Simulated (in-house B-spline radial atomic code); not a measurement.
**Es⁸⁺: excited configurations in jj coupling**

How much energy does it take to promote electrons of Es⁸⁺ to other shells? Each configuration is solved by itself and compared with the reference.

Method: Dirac-Hartree-Fock, average of configuration, Fermi nucleus, basis-set limit. Code: in-house B-spline radial atomic code version 1.

## (1) What is computed

| Quantity | Value |
| --- | --- |
| element | einsteinium (Z = 99) |
| charge | +8 |
| electrons | 91 |
| configuration | 1s2 2s2 2p6 3s2 3p6 3d10 4s2 4p6 4d10 4f14 5s2 5p6 5d10 5f-5 6s2 6p6 |
| Hamiltonian | Dirac-Coulomb |
| nucleus | Fermi, rms radius 5.850 fm |

In configurations, a minus sign after the shell means j = l − 1/2 and a plus sign j = l + 1/2; the count of electrons follows.

Settings of the run:

```ini
Z = 99
electrons = 91.0
configuration = 1s2 2s2 2p6 3s2 3p6 3d10 4s2 4p6 4d10 4f14 5s2 5p6 5d10 5f-5 6s2 6p6
hamiltonian = dirac
method = hf
spin_polarised = False
nucleus = fermi
rms_radius = 5.850476623640732
mass_number = 252
atomic_mass = 252.082979173
speed_of_light = 137.035999084
```

From the earlier run of the reference: total energy -33937.887892 hartree. Levels, eight at most:

| orbital | occupation | energy (eV) | <r> (bohr) |
| --- | --- | --- | --- |
| 5p1/2 | 2 | -509.54 | 0.5979 |
| 5p3/2 | 4 | -413.49 | 0.6706 |
| 5d3/2 | 4 | -293.53 | 0.7316 |
| 5d5/2 | 6 | -271.15 | 0.7537 |
| 6s1/2 | 2 | -186.13 | 1.192 |
| 6p1/2 | 2 | -156.10 | 1.267 |
| 5f5/2 | 5 | -139.02 | 0.9285 |
| 6p3/2 | 4 | -133.07 | 1.430 |

## (2) 1s2 2s2 2p6 3s2 3p6 3d10 4s2 4p6 4d10 4f14 5s2 5p6 5d10 5f-5 6s2 6p-1 6p+4 8s1

Changes to the settings of step 1:

```diff
@@ -2,3 +2,3 @@
 electrons = 91.0
-configuration = 1s2 2s2 2p6 3s2 3p6 3d10 4s2 4p6 4d10 4f14 5s2 5p6 5d10 5f-5 6s2 6p6
+configuration = 1s2 2s2 2p6 3s2 3p6 3d10 4s2 4p6 4d10 4f14 5s2 5p6 5d10 5f-5 6s2 6p-1 6p+4 8s1
 hamiltonian = dirac
```

Main fields of the result record, rounded:

```text
{
  "status": "converged",
  "iterations": 10,
  "energy [hartree]": {"total": -33934.0420263, "kinetic": 43343.7048352, "nuclear": -88795.3861603, "coulomb": 12044.4744415, "exact_exchange": -526.835142702},
  "breit [hartree]": {"gaunt": 55.13071, "retardation": -5.757901, "frequency_dependence": -1.43831},
  "qed [hartree]": {"self_energy": 47.00422, "uehling": -13.21259, "wichmann_kroll": 0.7600245},
  "recoil [hartree]": 0.04033211,
  "total_with_corrections [hartree]": -33851.5155463,
  "orbitals [hartree, bohr; first row names the columns]": [
    ["name", "occ", "eps", "<r>"],
    ["1s1/2", 2.0, -5130.7101, 0.012201],
    ["2s1/2", 2.0, -997.84109, 0.0503],
    ["2p1/2", 2.0, -964.01898, 0.040312],
    ["2p3/2", 4.0, -759.91501, 0.051507],
    ["3s1/2", 2.0, -265.12039, 0.13138],
    ["3p1/2", 2.0, -249.67098, 0.12296],
    ["3p3/2", 4.0, -201.28665, 0.1429],
    ["3d3/2", 4.0, -177.41677, 0.12288],
    ["3d5/2", 6.0, -168.06239, 0.12862],
    ["4s1/2", 2.0, -76.115409, 0.28361],
    ["4p1/2", 2.0, -68.933389, 0.28089],
    ["4p3/2", 4.0, -55.699492, 0.31794],
    ["4d3/2", 4.0, -44.397113, 0.31219],
    ["4d5/2", 6.0, -42.004619, 0.32296],
    ["4f5/2", 6.0, -27.143406, 0.30659],
    ["4f7/2", 8.0, -26.41728, 0.31208],
    ["5s1/2", 2.0, -22.113293, 0.57918],
    ["5p1/2", 2.0, -19.119049, 0.59863],
    ["5p3/2", 4.0, -15.602044, 0.6699],
    ["5d3/2", 4.0, -11.182364, 0.72895],
    ["5d5/2", 6.0, -10.364512, 0.75201],
    ["5f5/2", 5.0, -5.4821661, 0.91759],
    ["6s1/2", 2.0, -7.1267126, 1.1815],
    ["6p1/2", 1.0, -6.0889484, 1.2513],
    ["6p3/2", 4.0, -5.1792916, 1.4101],
    ["8s1/2", 1.0, -1.8615257, 3.696]
  ],
  "sum_r [bohr^k]": {"-1": 897.1922, "1": 42.68062, "2": 47.32994},
  "energy_minus_base [hartree]": 3.84586593,
  "energy_minus_base_with_corrections [hartree]": 3.83494925
}
```

Wall time 1.6 s (1 thread, shared host).

energy_minus_base is the energy less that of the reference run.

## (3) Run with 1s2 2s2 2p6 3s2 3p6 3d10 4s2 4p6 4d10 4f-5 4f+8 5s2 5p6 5d10 5f-5 6s2 6p6 10d-1

Settings of the run:

```ini
Z = 99
electrons = 91.0
configuration = 1s2 2s2 2p6 3s2 3p6 3d10 4s2 4p6 4d10 4f-5 4f+8 5s2 5p6 5d10 5f-5 6s2 6p6 10d-1
hamiltonian = dirac
method = hf
spin_polarised = False
nucleus = fermi
rms_radius = 5.850476623640732
mass_number = 252
atomic_mass = 252.082979173
speed_of_light = 137.035999084
```

Main fields:

```text
{
  "status": "converged",
  "iterations": 14,
  "energy [hartree]": {"total": -33912.4680306, "kinetic": 43328.206268, "nuclear": -88661.7768196, "coulomb": 11944.6307951, "exact_exchange": -523.528273987},
  "breit [hartree]": {"gaunt": 55.14194, "retardation": -5.761714, "frequency_dependence": -1.439265},
  "qed [hartree]": {"self_energy": 47.01593, "uehling": -13.21483, "wichmann_kroll": 0.7601646},
  "recoil [hartree]": 0.04034149,
  "total_with_corrections [hartree]": -33829.9254634,
  "orbitals [hartree, bohr; first row names the columns]": [
    ["name", "occ", "eps", "<r>"],
    ["1s1/2", 2.0, -5132.1044, 0.012201],
    ["2s1/2", 2.0, -999.351, 0.050302],
    ["2p1/2", 2.0, -965.50894, 0.040314],
    ["2p3/2", 4.0, -761.43015, 0.051511],
    ["3s1/2", 2.0, -266.71988, 0.13136],
    ["3p1/2", 2.0, -251.24517, 0.12293],
    ["3p3/2", 4.0, -202.88686, 0.14287],
    ["3d3/2", 4.0, -178.94796, 0.12282],
    ["3d5/2", 6.0, -169.67838, 0.1286],
    ["4s1/2", 2.0, -77.423776, 0.28292],
    ["4p1/2", 2.0, -70.198468, 0.28009],
    ["4p3/2", 4.0, -56.924444, 0.31679],
    ["4d3/2", 4.0, -45.5126, 0.31082],
    ["4d5/2", 6.0, -43.227517, 0.32126],
    ["4f5/2", 5.0, -27.350018, 0.29737],
    ["4f7/2", 8.0, -27.712935, 0.30921],
    ["5s1/2", 2.0, -22.831779, 0.57426],
    ["5p1/2", 2.0, -19.827547, 0.5918],
    ["5p3/2", 4.0, -16.202531, 0.66264],
    ["5d3/2", 4.0, -11.738925, 0.7189],
    ["5d5/2", 6.0, -10.889507, 0.7402],
    ["5f5/2", 5.0, -6.9878796, 0.8968],
    ["6s1/2", 2.0, -7.4945525, 1.1658],
    ["6p1/2", 2.0, -6.3507288, 1.2338],
    ["6p3/2", 4.0, -5.4495453, 1.3869],
    ["10d3/2", 1.0, -0.71549203, 9.1718]
  ],
  "sum_r [bohr^k]": {"-1": 895.8427, "1": 48.58113, "2": 126.5488},
  "energy_minus_base [hartree]": 25.4198617,
  "energy_minus_base_with_corrections [hartree]": 25.4250321
}
```

Wall time 2.2 s (1 thread, shared host).

## (4) Run with 1s2 2s2 2p6 3s2 3p6 3d10 4s2 4p6 4d10 4f14 5s2 5p6 5d10 5f-1 5f+4 6s2 6p-2 6p+3 10d+1

Settings of the run:

```ini
Z = 99
electrons = 91.0
configuration = 1s2 2s2 2p6 3s2 3p6 3d10 4s2 4p6 4d10 4f14 5s2 5p6 5d10 5f-1 5f+4 6s2 6p-2 6p+3 10d+1
hamiltonian = dirac
method = hf
spin_polarised = False
nucleus = fermi
rms_radius = 5.850476623640732
mass_number = 252
atomic_mass = 252.082979173
speed_of_light = 137.035999084
```

Main fields:

```text
{
  "status": "converged",
  "iterations": 10,
  "energy [hartree]": {"total": -33933.2639222, "kinetic": 43344.4887241, "nuclear": -88780.9318471, "coulomb": 12028.9220253, "exact_exchange": -525.742824531},
  "breit [hartree]": {"gaunt": 55.12738, "retardation": -5.757942, "frequency_dependence": -1.436988},
  "qed [hartree]": {"self_energy": 47.00483, "uehling": -13.21297, "wichmann_kroll": 0.7600556},
  "recoil [hartree]": 0.04032042,
  "total_with_corrections [hartree]": -33850.7392262,
  "orbitals [hartree, bohr; first row names the columns]": [
    ["name", "occ", "eps", "<r>"],
    ["1s1/2", 2.0, -5130.8647, 0.012201],
    ["2s1/2", 2.0, -998.01133, 0.0503],
    ["2p1/2", 2.0, -964.1941, 0.040312],
    ["2p3/2", 4.0, -760.08498, 0.051508],
    ["3s1/2", 2.0, -265.2904, 0.13138],
    ["3p1/2", 2.0, -249.82289, 0.12295],
    ["3p3/2", 4.0, -201.46996, 0.1429],
    ["3d3/2", 4.0, -177.54074, 0.12286],
    ["3d5/2", 6.0, -168.26761, 0.12863],
    ["4s1/2", 2.0, -76.278001, 0.28361],
    ["4p1/2", 2.0, -69.094401, 0.28087],
    ["4p3/2", 4.0, -55.863492, 0.31798],
    ["4d3/2", 4.0, -44.54711, 0.31214],
    ["4d5/2", 6.0, -42.177735, 0.323],
    ["4f5/2", 6.0, -27.243441, 0.30681],
    ["4f7/2", 8.0, -26.628144, 0.31186],
    ["5s1/2", 2.0, -22.26462, 0.57914],
    ["5p1/2", 2.0, -19.190523, 0.59618],
    ["5p3/2", 4.0, -15.803358, 0.67152],
    ["5d3/2", 4.0, -11.0945, 0.72774],
    ["5d5/2", 6.0, -10.674342, 0.75259],
    ["5f5/2", 1.0, -5.573423, 0.92092],
    ["5f7/2", 4.0, -5.5108942, 0.93412],
    ["6s1/2", 2.0, -7.284162, 1.1797],
    ["6p1/2", 2.0, -6.1447514, 1.2571],
    ["6p3/2", 3.0, -5.3548318, 1.4046],
    ["10d5/2", 1.0, -0.70295963, 9.3372]
  ],
  "sum_r [bohr^k]": {"-1": 897.0462, "1": 48.22372, "2": 129.0726},
  "energy_minus_base [hartree]": 4.62397001,
  "energy_minus_base_with_corrections [hartree]": 4.61126928
}
```

It took 2 s on 1 thread, shared host.

## (5) Configuration 1s2 2s2 2p6 3s2 3p6 3d10 4s2 4p6 4d10 4f-6 4f+7 5s2 5p6 5d10 5f-3 5f+2 6s2 6p6 7f-1

Settings of the run:

```ini
Z = 99
electrons = 91.0
configuration = 1s2 2s2 2p6 3s2 3p6 3d10 4s2 4p6 4d10 4f-6 4f+7 5s2 5p6 5d10 5f-3 5f+2 6s2 6p6 7f-1
hamiltonian = dirac
method = hf
spin_polarised = False
nucleus = fermi
rms_radius = 5.850476623640732
mass_number = 252
atomic_mass = 252.082979173
speed_of_light = 137.035999084
```

Main fields:

```text
{
  "status": "converged",
  "iterations": 10,
  "energy [hartree]": {"total": -33913.5489087, "kinetic": 43330.0845907, "nuclear": -88678.5302503, "coulomb": 11957.1881221, "exact_exchange": -522.291371048},
  "breit [hartree]": {"gaunt": 55.15256, "retardation": -5.76173, "frequency_dependence": -1.439019},
  "qed [hartree]": {"self_energy": 47.01421, "uehling": -13.21478, "wichmann_kroll": 0.7601617},
  "recoil [hartree]": 0.04034114,
  "total_with_corrections [hartree]": -33830.9971601,
  "orbitals [hartree, bohr; first row names the columns]": [
    ["name", "occ", "eps", "<r>"],
    ["1s1/2", 2.0, -5131.9343, 0.012201],
    ["2s1/2", 2.0, -999.17883, 0.050302],
    ["2p1/2", 2.0, -965.3383, 0.040314],
    ["2p3/2", 4.0, -761.25679, 0.051511],
    ["3s1/2", 2.0, -266.55178, 0.13136],
    ["3p1/2", 2.0, -251.10909, 0.12295],
    ["3p3/2", 4.0, -202.69829, 0.14286],
    ["3d3/2", 4.0, -178.84496, 0.12287],
    ["3d5/2", 6.0, -169.4633, 0.12857],
    ["4s1/2", 2.0, -77.274744, 0.28294],
    ["4p1/2", 2.0, -70.125039, 0.2801],
    ["4p3/2", 4.0, -56.745462, 0.31685],
    ["4d3/2", 4.0, -45.502709, 0.31067],
    ["4d5/2", 6.0, -42.99389, 0.32145],
    ["4f5/2", 6.0, -28.274616, 0.30404],
    ["4f7/2", 7.0, -27.55321, 0.30916],
    ["5s1/2", 2.0, -22.691581, 0.57425],
    ["5p1/2", 2.0, -19.645601, 0.59103],
    ["5p3/2", 4.0, -16.088474, 0.66295],
    ["5d3/2", 4.0, -11.481834, 0.71751],
    ["5d5/2", 6.0, -10.825817, 0.74087],
    ["5f5/2", 3.0, -5.7520209, 0.88951],
    ["5f7/2", 2.0, -5.6122387, 0.90768],
    ["6s1/2", 2.0, -7.350536, 1.1661],
    ["6p1/2", 2.0, -6.1827707, 1.2369],
    ["6p3/2", 4.0, -5.3149856, 1.3869],
    ["7f5/2", 1.0, -1.4541763, 4.0468]
  ],
  "sum_r [bohr^k]": {"-1": 896.0119, "1": 43.48998, "2": 51.24835},
  "energy_minus_base [hartree]": 24.3389836,
  "energy_minus_base_with_corrections [hartree]": 24.3533354
}
```

It took 1.8 s on 1 thread, shared host.

Radial density 4πr²n(r) and radial functions P(r) = rR(r):

```csv
r (bohr),4πr²n,4f7/2,5f7/2,7f5/2
0.00171,63.34,0.0000,0.0000,0.0000
0.00275,99.79,0.0000,0.0000,0.0000
0.00442,138.7,0.0000,0.0000,0.0000
0.00711,160.4,0.0001,0.0001,0.0000
0.0114,149.9,0.0008,0.0004,0.0001
0.0184,141.4,0.0046,0.0020,0.0006
0.0295,182.1,0.0230,0.0100,0.0030
0.0475,183.3,0.1016,0.0443,0.0127
0.0764,165.4,0.3655,0.1573,0.0437
0.123,182.4,0.9809,0.4071,0.1091
0.197,123.6,1.7347,0.6329,0.1610
0.317,119.6,1.7677,0.3023,0.0557
0.510,51.48,0.8500,-0.6798,-0.1974
0.820,32.65,0.1469,-1.1693,-0.1902
1.32,12.28,0.0061,-0.6617,0.2490
2.12,1.280,0.0000,-0.1318,0.3574
3.41,0.2092,0.0000,-0.0054,-0.4530
5.48,0.1731,0.0000,0.0000,-0.4161
8.81,0.0006074,0.0000,0.0000,-0.0246
14.2,1.052e-09,0.0000,0.0000,0.0000
```

Clear maxima of the radial density (full grid of the record): 0.0071, 0.037, 0.097, 0.25, 4.3 bohr.

X-ray form factor of the spherical density:

```
sinθ/λ (1/Å)  f (electrons)
           0         91.000
         0.1         87.860
         0.2         81.581
         0.3         73.768
         0.4         66.011
         0.6         53.805
         0.8         45.143
           1         38.589
         1.4         29.269
         1.8         22.665
         2.5         15.724
           4         10.110
           6          5.780
```

## (6) 1s2 2s2 2p6 3s2 3p6 3d10 4s2 4p6 4d10 4f14 5s2 5p6 5d10 5f-1 5f+3 6s2 6p6 8f+1

Settings of the run:

```ini
Z = 99
electrons = 91.0
configuration = 1s2 2s2 2p6 3s2 3p6 3d10 4s2 4p6 4d10 4f14 5s2 5p6 5d10 5f-1 5f+3 6s2 6p6 8f+1
hamiltonian = dirac
method = hf
spin_polarised = False
nucleus = fermi
rms_radius = 5.850476623640732
mass_number = 252
atomic_mass = 252.082979173
speed_of_light = 137.035999084
```

Main fields:

```text
{
  "status": "converged",
  "iterations": 10,
  "energy [hartree]": {"total": -33933.5392223, "kinetic": 43345.8160489, "nuclear": -88770.2449201, "coulomb": 12016.6811603, "exact_exchange": -525.791511432},
  "breit [hartree]": {"gaunt": 55.14058, "retardation": -5.760038, "frequency_dependence": -1.438251},
  "qed [hartree]": {"self_energy": 47.00758, "uehling": -13.21317, "wichmann_kroll": 0.760069},
  "recoil [hartree]": 0.04032929,
  "total_with_corrections [hartree]": -33851.0021215,
  "orbitals [hartree, bohr; first row names the columns]": [
    ["name", "occ", "eps", "<r>"],
    ["1s1/2", 2.0, -5130.9808, 0.012201],
    ["2s1/2", 2.0, -998.15703, 0.0503],
    ["2p1/2", 2.0, -964.33191, 0.040312],
    ["2p3/2", 4.0, -760.23294, 0.051508],
    ["3s1/2", 2.0, -265.46426, 0.13138],
    ["3p1/2", 2.0, -249.99589, 0.12295],
    ["3p3/2", 4.0, -201.64314, 0.1429],
    ["3d3/2", 4.0, -177.71441, 0.12286],
    ["3d5/2", 6.0, -168.43477, 0.12863],
    ["4s1/2", 2.0, -76.447238, 0.28358],
    ["4p1/2", 2.0, -69.262086, 0.28085],
    ["4p3/2", 4.0, -56.030802, 0.31792],
    ["4d3/2", 4.0, -44.711772, 0.3121],
    ["4d5/2", 6.0, -42.34028, 0.32295],
    ["4f5/2", 6.0, -27.411068, 0.30672],
    ["4f7/2", 8.0, -26.784927, 0.31182],
    ["5s1/2", 2.0, -22.414597, 0.5783],
    ["5p1/2", 2.0, -19.338138, 0.59535],
    ["5p3/2", 4.0, -15.928373, 0.66882],
    ["5d3/2", 4.0, -11.218822, 0.72524],
    ["5d5/2", 6.0, -10.754962, 0.74971],
    ["5f5/2", 1.0, -5.6648616, 0.91015],
    ["5f7/2", 3.0, -5.5931669, 0.92356],
    ["6s1/2", 2.0, -7.3692088, 1.1743],
    ["6p1/2", 2.0, -6.1875525, 1.2477],
    ["6p3/2", 4.0, -5.3622195, 1.3948],
    ["8f7/2", 1.0, -1.0119818, 6.0683]
  ],
  "sum_r [bohr^k]": {"-1": 896.9383, "1": 45.27072, "2": 74.0344},
  "energy_minus_base [hartree]": 4.34866996,
  "energy_minus_base_with_corrections [hartree]": 4.34837406
}
```

Run time: 1.8 s. Hardware: 1 thread, shared host.

## (7) 1s2 2s2 2p6 3s2 3p6 3d10 4s2 4p6 4d10 4f-6 4f+7 5s2 5p6 5d10 5f-1 5f+4 5g-1 6s2 6p6

Settings of the run:

```ini
Z = 99
electrons = 91.0
configuration = 1s2 2s2 2p6 3s2 3p6 3d10 4s2 4p6 4d10 4f-6 4f+7 5s2 5p6 5d10 5f-1 5f+4 5g-1 6s2 6p6
hamiltonian = dirac
method = hf
spin_polarised = False
nucleus = fermi
rms_radius = 5.850476623640732
mass_number = 252
atomic_mass = 252.082979173
speed_of_light = 137.035999084
```

Main fields:

```text
{
  "status": "converged",
  "iterations": 10,
  "energy [hartree]": {"total": -33913.6268752, "kinetic": 43329.8352966, "nuclear": -88688.9174683, "coulomb": 11967.8258917, "exact_exchange": -522.370595143},
  "breit [hartree]": {"gaunt": 55.14663, "retardation": -5.761671, "frequency_dependence": -1.439129},
  "qed [hartree]": {"self_energy": 47.01506, "uehling": -13.21482, "wichmann_kroll": 0.760164},
  "recoil [hartree]": 0.04034345,
  "total_with_corrections [hartree]": -33831.0802948,
  "orbitals [hartree, bohr; first row names the columns]": [
    ["name", "occ", "eps", "<r>"],
    ["1s1/2", 2.0, -5131.83, 0.012201],
    ["2s1/2", 2.0, -999.07604, 0.050302],
    ["2p1/2", 2.0, -965.23485, 0.040314],
    ["2p3/2", 4.0, -761.15449, 0.051511],
    ["3s1/2", 2.0, -266.44668, 0.13136],
    ["3p1/2", 2.0, -250.99015, 0.12294],
    ["3p3/2", 4.0, -202.60086, 0.14286],
    ["3d3/2", 4.0, -178.71329, 0.12286],
    ["3d5/2", 6.0, -169.37713, 0.12858],
    ["4s1/2", 2.0, -77.161748, 0.28293],
    ["4p1/2", 2.0, -70.005706, 0.2801],
    ["4p3/2", 4.0, -56.633343, 0.31684],
    ["4d3/2", 4.0, -45.379981, 0.31062],
    ["4d5/2", 6.0, -42.885193, 0.32146],
    ["4f5/2", 6.0, -28.126042, 0.30414],
    ["4f7/2", 7.0, -27.464898, 0.30878],
    ["5s1/2", 2.0, -22.566628, 0.57411],
    ["5p1/2", 2.0, -19.466558, 0.59027],
    ["5p3/2", 4.0, -15.990583, 0.66299],
    ["5d3/2", 4.0, -11.224045, 0.71642],
    ["5d5/2", 6.0, -10.779904, 0.74098],
    ["5f5/2", 1.0, -5.5876248, 0.89212],
    ["5f7/2", 4.0, -5.5026232, 0.90661],
    ["5g7/2", 1.0, -1.7370235, 2.5224],
    ["6s1/2", 2.0, -7.2137073, 1.1667],
    ["6p1/2", 2.0, -6.022045, 1.2405],
    ["6p3/2", 4.0, -5.1894719, 1.3883]
  ],
  "sum_r [bohr^k]": {"-1": 896.1168, "1": 42.00632, "2": 40.24429},
  "energy_minus_base [hartree]": 24.2610171,
  "energy_minus_base_with_corrections [hartree]": 24.2702007
}
```

Wall time 1.9 s (1 thread, shared host).

## (8) The excitation energies

| net move | configuration | energy above the reference (eV) | with Breit, QED, recoil (eV) | largest <r> (bohr) |
| --- | --- | --- | --- | --- |
| 6p1/2 → 8s | 1s2 2s2 2p6 3s2 3p6 3d10 4s2 4p6 4d10 4f14 5s2 5p6 5d10 5f-5 6s2 6p-1 6p+4 8s1 | 104.65 | 104.35 | 3.70 |
| 4×5f5/2 → 3×5f7/2, 8f7/2 | 1s2 2s2 2p6 3s2 3p6 3d10 4s2 4p6 4d10 4f14 5s2 5p6 5d10 5f-1 5f+3 6s2 6p6 8f+1 | 118.33 | 118.33 | 6.07 |
| 4×5f5/2, 6p3/2 → 10d5/2, 4×5f7/2 | 1s2 2s2 2p6 3s2 3p6 3d10 4s2 4p6 4d10 4f14 5s2 5p6 5d10 5f-1 5f+4 6s2 6p-2 6p+3 10d+1 | 125.82 | 125.48 | 9.34 |
| 4f7/2, 4×5f5/2 → 4×5f7/2, 5g7/2 | 1s2 2s2 2p6 3s2 3p6 3d10 4s2 4p6 4d10 4f-6 4f+7 5s2 5p6 5d10 5f-1 5f+4 5g-1 6s2 6p6 | 660.18 | 660.43 | 2.52 |
| 4f7/2, 2×5f5/2 → 2×5f7/2, 7f5/2 | 1s2 2s2 2p6 3s2 3p6 3d10 4s2 4p6 4d10 4f-6 4f+7 5s2 5p6 5d10 5f-3 5f+2 6s2 6p6 7f-1 | 662.30 | 662.69 | 4.05 |
| 4f5/2 → 10d3/2 | 1s2 2s2 2p6 3s2 3p6 3d10 4s2 4p6 4d10 4f-5 4f+8 5s2 5p6 5d10 5f-5 6s2 6p6 10d-1 | 691.71 | 691.85 | 9.17 |

The energies run from 104.65 eV (6p1/2 → 8s) to 691.71 eV (4f5/2 → 10d3/2). Koopmans' estimate of the ionisation threshold is 133.07 eV; 3 configurations exceed it by over 2 % and could autoionise. Two partly filled shells share a symmetry and can mix in the average, which may lower the energy, for: 4×5f5/2 → 3×5f7/2, 8f7/2; 4f7/2, 4×5f5/2 → 4×5f7/2, 5g7/2; 4f7/2, 2×5f5/2 → 2×5f7/2, 7f5/2; 4f5/2 → 10d3/2. These are averages over configurations, without correlation, not spectroscopic levels.
